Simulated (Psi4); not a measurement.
# SiHClOF (SMILES O[Si](F)Cl): UM06-L/cc-pVTZ (sweep point 7)

Aim: the vertical ionisation energy of SiHClOF at UM06-L/cc-pVTZ (sweep point 7), from 2 runs. 

The calculation is run with Psi4 1.11.

4 further runs of the same task are left out: 4 set aside as unsound or not needed.

## Step 1: The molecule

SiHClOF: 5 atoms, total charge 0, spin state doublet. As SMILES, `O[Si](F)Cl`. The shape is that of a PBE0-D4/def2-TZVP optimisation. This is one conformer, not always the lowest.

Bond lengths: O1–Si2 1.630 Å, Si2–F3 1.596 Å, Si2–Cl4 2.040 Å, O1–H5 0.960 Å. Angles: O1–Si2–F3 109.7°, O1–Si2–Cl4 106.8°, F3–Si2–Cl4 108.8°, Si2–O1–H5 117.9°.

## Step 2: The energy at UM06-L/cc-pVTZ (sweep point 7)

clfhosi.in

```
memory 1600 mb

molecule {
  0 2
  O     -0.003500     1.141300    -0.013500
  Si     0.078300    -0.426700     0.425700
  F      0.979500    -1.232100    -0.616800
  Cl    -1.825100    -1.157700     0.353200
  H      0.820600     1.601600    -0.189800
  units angstrom
  symmetry c1
}

set {
  reference uks
  puream true
  scf_type pk
  dft_radial_points 99
  dft_spherical_points 590
  d_convergence 1e-10
  e_convergence 1e-10
  maxiter 150
}

energy_value, wavefunction = energy('m06-l/cc-pVTZ', return_wfn=True)
```

On the command line:

```sh
psi4 -i clfhosi.in -o clfhosi.out -n 1
```

clfhosi.out:

```text
[...]
  Running in c1 symmetry.
[...]
  Nuclear repulsion =  217.611250474468363
[...]
  Multiplicity = 2
[...]
  Nalpha       = 25
  Nbeta        = 24
[...]
    Number of basis functions: 142
[...]
   @UKS iter   1:  -925.28086635355862   -1.35109e-01   6.05353e-03 ADIIS/DIIS
[...]
   @UKS iter  18:  -925.53005345217503    0.00000e+00   8.22003e-11 DIIS
[...]
   @S^2 Observed:                7.523740509E-01
[...]
    Orbital Energies [Eh]
    ---------------------
    Alpha Occupied:
       1A   -101.198850     2A    -65.922545     3A    -24.510507
       4A    -19.007334     5A     -9.417147     6A     -7.123765
       7A     -7.117503     8A     -7.117103     9A     -5.322379
      10A     -3.633256    11A     -3.632372    12A     -3.631004
      13A     -1.185278    14A     -1.019319    15A     -0.808055
      16A     -0.552947    17A     -0.489070    18A     -0.426103
      19A     -0.416197    20A     -0.398572    21A     -0.369937
      22A     -0.339849    23A     -0.318457    24A     -0.315223
      25A     -0.210147
    Alpha Virtual:
[...]
  @UKS Final Energy:  -925.53005345217503
   => Energetics <=
    Nuclear Repulsion Energy =            217.6112504744683633
    One-Electron Energy =               -1714.1174471755923605
    Two-Electron Energy =                 639.7091312776792620
    DFT Exchange-Correlation Energy =     -68.7329880287302899
    Empirical Dispersion Energy =           0.0000000000000000
    VV10 Nonlocal Energy =                  0.0000000000000000
    Total Energy =                       -925.5300534521750251
[...]
 Multipole Moments:
 ------------------------------------------------------------------------------------
     Multipole            Electronic (a.u.)      Nuclear  (a.u.)        Total (a.u.)
 ------------------------------------------------------------------------------------
 L = 1.  Multiply by 2.5417464519 to convert [e a0] to [Debye]
 Dipole X            :         -0.5431285            1.1356705            0.5925420
 Dipole Y            :         -2.6835558            3.2137269            0.5301711
 Dipole Z            :         -0.0431349            0.1995461            0.1564112
 Magnitude           :                                                    0.8103406
[...]
```

It took 70 s on 1 thread of Intel Xeon 6975P-C (Granite Rapids), shared host; peak memory 1.3 GiB.

## Step 3: The singlet cation, same level

calc.in

```
memory 1.6 GB

molecule m {
  1 1
  O     -0.003500     1.141300    -0.013500
  Si     0.078300    -0.426700     0.425700
  F      0.979500    -1.232100    -0.616800
  Cl    -1.825100    -1.157700     0.353200
  H      0.820600     1.601600    -0.189800
  symmetry c1
}

set basis cc-pVTZ
set puream true
set scf_type pk
set dft_radial_points 99
set dft_spherical_points 590
set d_convergence 1e-10
set e_convergence 1e-10

e, wfn = energy('m06-l', return_wfn=True)
print_variables()
```

On the command line:

```sh
psi4 calc.in calc.out -n 1
```

calc.out:

```text
[...]
  Running in c1 symmetry.
[...]
  Nuclear repulsion =  217.611250474468363
[...]
  Multiplicity = 1
[...]
  Nalpha       = 24
  Nbeta        = 24
[...]
    Number of basis functions: 142
[...]
   @RKS iter   1:  -924.96481039791331    1.80947e-01   5.71570e-03 ADIIS/DIIS
[...]
   @RKS iter  17:  -925.20039153064795    5.68434e-13   4.79949e-11 DIIS
[...]
    Orbital Energies [Eh]
    ---------------------
    Doubly Occupied:
       1A   -101.456368     2A    -66.234298     3A    -24.766157
       4A    -19.270160     5A     -9.670319     6A     -7.379274
       7A     -7.369978     8A     -7.368914     9A     -5.628144
      10A     -3.941964    11A     -3.936150    12A     -3.934479
      13A     -1.429425    14A     -1.265555    15A     -1.045445
      16A     -0.797339    17A     -0.730977    18A     -0.665522
      19A     -0.655094    20A     -0.638076    21A     -0.611104
      22A     -0.579157    23A     -0.548827    24A     -0.543057
[...]
  @RKS Final Energy:  -925.20039153064795
   => Energetics <=
    Nuclear Repulsion Energy =            217.6112504744683633
    One-Electron Energy =               -1701.4065258323228136
    Two-Electron Energy =                 626.9555640396334866
    DFT Exchange-Correlation Energy =     -68.3606802124269706
    Empirical Dispersion Energy =           0.0000000000000000
    VV10 Nonlocal Energy =                  0.0000000000000000
    Total Energy =                       -925.2003915306479485
[...]
 Multipole Moments:
 ------------------------------------------------------------------------------------
     Multipole            Electronic (a.u.)      Nuclear  (a.u.)        Total (a.u.)
 ------------------------------------------------------------------------------------
 L = 1.  Multiply by 2.5417464519 to convert [e a0] to [Debye]
 Dipole X            :         -0.1202767            1.1356705            1.0153938
 Dipole Y            :         -2.5013332            3.2137269            0.7123937
 Dipole Z            :          0.7194285            0.1995461            0.9189745
 Magnitude           :                                                    1.5437109
[...]
```

It took 48 s on 1 thread of Intel Xeon 6975P-C (Granite Rapids), shared host; peak memory 1.3 GiB.

## Step 4: Results

Level: UM06-L/cc-pVTZ (sweep point 7).

| quantity | value |
| --- | --- |
| doublet SiHClOF: total energy | -925.53005 Eh |
| doublet SiHClOF: dipole moment | 2.06 D |
| doublet SiHClOF: HOMO energy (highest over α and β) | -5.72 eV |
| doublet SiHClOF: LUMO energy (lowest over α and β) | -3.63 eV |
| doublet SiHClOF: ⟨S²⟩ | 0.752 |
| singlet cation: total energy | -925.20039 Eh |
| singlet cation: HOMO energy | -14.78 eV |
| singlet cation: LUMO energy | -12.00 eV |
| singlet cation: HOMO–LUMO gap | 2.77 eV |
| vertical ionisation energy (to the singlet cation) | 8.971 eV |

**Reading.** The vertical ionisation energy comes to 8.97 eV (866 kJ/mol). Only the singlet of the ionised species was computed; a triplet could lie lower.
